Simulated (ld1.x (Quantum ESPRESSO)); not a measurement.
**Ga: generating and testing a TM potential**

Task: generate the file, and judge it by its errors in other configurations, its logarithmic derivatives, its ghosts and its cutoff.

Program: ld1.x (Quantum ESPRESSO) 7.5. Reference atom: PBE, scalar-relativistic, spherical and spin-unpolarised. All values are calculated.

## (1) The atom and the settings

The settings as typed:

| Quantity | Value |
| --- | --- |
| element | gallium (Ga, Z = 31) |
| type | norm-conserving Troullier–Martins (Kleinman–Bylander form) |
| frozen core | [Ar] |
| valence charge | 13 |
| reference configuration | 3d10 4s2 4p0 (charge +1) |
| partial waves | 4s (bound): rc 1.40 bohr; 4p (bound, empty): rc 2.30 bohr; 3d (bound): rc 0.70 bohr |
| local potential | the d channel |
| core correction | a·sin(br)/r model core inside 0.35 bohr |

The outer shells as boxes (Hund's rule for the drawing; the calculation is spin-unpolarised):

```
[Ar] core
3d [↑↓][↑↓][↑↓][↑↓][↑↓]
4s [↑↓]
4p [  ][  ][  ]
```

## (2) The generation run

Input file Ga.in:

```
 &input
   title='Ga', zed=31., rel=1, dft='PBE', iswitch=3,
   config='[Ar] 3d10 4s2 4p0',
   nld=3, rlderiv=2.50, eminld=-4.0, emaxld=5.0, deld=0.02
 /
 &inputp
   pseudotype=2, tm=.true., lloc=2,
   nlcc=.true., rcore=0.35,
   file_pseudopw='Ga.UPF', file_wfcaegen='ae.wfc', file_wfcncgen='nc.wfc', file_beta='beta', file_chi='chi'
 /
3
4S  1  0   2.00   0.00  1.40  1.40  0.0
4P  2  1   0.00   0.00  2.30  2.30  0.0
3D  3  2  10.00   0.00  0.70  0.70  0.0
 &test
   configts(1)='3d10 4s2 4p0'
 /
```

The run is started by

```bash
ld1.x < Ga.in > Ga.out
```

The output, Ga.out (without the banner and most projector matrices):

```text
     Program LD1 v.7.5
     --------------------------- All-electron run ----------------------------

     Ga
     scalar relativistic calculation

     atomic number is 31.00
     dft =PBE   lsd =0 sic =0 latt =0  beta=0.20 tr2=1.0E-14
     Exchange-correlation= PBE
                           (   1   4   3   4   0   0   0)
     mesh =1205 r(mesh) = 101.09016 a.u. xmin = -7.00 dx = 0.01250
     1 Ry =  13.60569312 eV, c = 137.03599908

     n l     nl                  e(Ry)          e(Ha)          e(eV)
     1 0     1S 1( 2.00)      -752.5018      -376.2509    -10238.3081
     2 0     2S 1( 2.00)       -93.3869       -46.6935     -1270.5938
     2 1     2P 1( 6.00)       -81.3714       -40.6857     -1107.1147
     3 0     3S 1( 2.00)       -11.4956        -5.7478      -156.4063
     3 1     3P 1( 6.00)        -7.8749        -3.9375      -107.1435
     3 2     3D 1(10.00)        -2.0155        -1.0077       -27.4221
     4 0     4S 1( 2.00)        -1.2003        -0.6002       -16.3315
     4 1     4P 1( 0.00)        -0.6665        -0.3332        -9.0678

     final scf error:  8.6E-16 reached in  30 iterations

     Etot =   -3887.461073 Ry,   -1943.730537 Ha,  -52891.602393 eV

     Ekin =    3953.595456 Ry,    1976.797728 Ha,   53791.406505 eV
     Encl =   -9350.328861 Ry,   -4675.164431 Ha, -127217.705088 eV
     Eh   =    1659.851181 Ry,     829.925591 Ha,   22583.425801 eV
     Exc  =    -150.578849 Ry,     -75.289425 Ha,   -2048.729611 eV

     normalization and overlap integrals

     s(1S/1S) =  1.000000  <r> =   0.0486  <r2> =    0.0032  r(max) =   0.0319
     s(2S/2S) =  1.000000  <r> =   0.2178  <r2> =    0.0560  r(max) =   0.1833
     s(2P/2P) =  1.000000  <r> =   0.1907  <r2> =    0.0446  r(max) =   0.1464
     s(3S/3S) =  1.000000  <r> =   0.6519  <r2> =    0.4907  r(max) =   0.5647
     s(3P/3P) =  1.000000  <r> =   0.6792  <r2> =    0.5443  r(max) =   0.5647
     s(3D/3D) =  1.000000  <r> =   0.8075  <r2> =    0.8524  r(max) =   0.5305
     s(4S/4S) =  1.000000  <r> =   2.2170  <r2> =    5.6519  r(max) =   1.8515
     s(4P/4P) =  1.000000  <r> =   2.8611  <r2> =    9.5287  r(max) =   2.3187

     ------------------------ End of All-electron run ------------------------

     --------------------- Generating NC pseudopotential ---------------------

      Generating local pot.: lloc=2, matching radius rcloc =   0.7000

      Computing core charge for nlcc:

       r > 0.35 : true rho core
       r < 0.35 : rho core = a sin(br)/r    a=  42.63  b=   6.28

      Integrated core pseudo-charge :  10.16

      Wfc   4S  rcut= 1.406  Using Troullier-Martins method

      Wfc   4P  rcut= 2.319  Using Troullier-Martins method

     ------------------- End of pseudopotential generation -------------------

     [... the all-electron block is printed once more ...]


     Computing logarithmic derivative in   2.51502
     Computing logarithmic derivative in   2.51502
     Computing the partial wave expansion
     R is outside the sphere for l=    0 j= 0.00
     R is outside the sphere for l=    1 j= 0.00
       no projector for channel:   2

     ---------------------- Testing the pseudopotential ----------------------

     Ga
     scalar relativistic calculation

     atomic number is 31.00   valence charge is 13.00
     dft =PBE   lsd =0 sic =0 latt =0  beta=0.20 tr2=1.0E-14
     mesh =1205 r(mesh) = 101.09016 xmin = -7.00 dx = 0.01250

     n l     nl             e AE (Ry)        e PS (Ry)    De AE-PS (Ry)
     3 2     3D   1(10.00)       -2.01549       -2.01540       -0.00008
     1 0     4S   1( 2.00)       -1.20034       -1.20034       -0.00000
     2 1     4P   1( 0.00)       -0.66647       -0.66647        0.00000

     eps = 7.5E-15  iter = 23

     Etot =   -3887.461073 Ry,   -1943.730537 Ha,  -52891.602393 eV
     Etotps =  -181.928280 Ry,     -90.964140 Ha,   -2475.260354 eV

     Ekin =     244.998707 Ry,     122.499353 Ha,    3333.377217 eV
     Encl =    -511.277692 Ry,    -255.638846 Ha,   -6956.287374 eV
     Ehrt =     137.211397 Ry,      68.605699 Ha,    1866.856163 eV
     Ecxc =     -55.000729 Ry,     -27.500364 Ha,    -748.323039 eV
     (Ecc =     -25.270157 Ry,     -12.635078 Ha,    -343.817999 eV)
     Epseu=       2.140036 Ry,       1.070018 Ha,      29.116679 eV

     ---------------------- End of pseudopotential test ----------------------
```

It took 1.6 s on 1 thread of Neoverse-V1, shared host. (Generation and the later configuration tests together.)

All-electron and pseudo partial waves u(r) = r·R(r), from the program's wave files:

| r (bohr) | 4p AE | 4p PS |
| --- | --- | --- |
| 0.115 | 0.1487 | 0.0033 |
| 0.230 | 0.0069 | 0.0131 |
| 0.345 | -0.1707 | 0.0295 |
| 0.460 | -0.2472 | 0.0522 |
| 0.575 | -0.2296 | 0.0813 |
| 0.690 | -0.1556 | 0.1165 |
| 0.805 | -0.0558 | 0.1574 |
| 0.920 | 0.0507 | 0.2034 |
| 1.035 | 0.1537 | 0.2538 |
| 1.150 | 0.2480 | 0.3071 |
| 1.265 | 0.3312 | 0.3617 |
| 1.380 | 0.4029 | 0.4155 |
| 1.495 | 0.4632 | 0.4663 |
| 1.610 | 0.5127 | 0.5119 |
| 1.725 | 0.5523 | 0.5508 |
| 1.840 | 0.5829 | 0.5819 |
| 1.955 | 0.6054 | 0.6050 |
| 2.070 | 0.6206 | 0.6205 |
| 2.185 | 0.6294 | 0.6294 |
| 2.300 | 0.6326 | 0.6326 |
| 2.415 | 0.6309 | 0.6309 |
| 2.530 | 0.6250 | 0.6250 |
| 2.645 | 0.6157 | 0.6157 |
| 2.760 | 0.6035 | 0.6035 |
| 2.875 | 0.5889 | 0.5889 |
| 2.990 | 0.5724 | 0.5724 |

(Continued in part 2 of 2.)
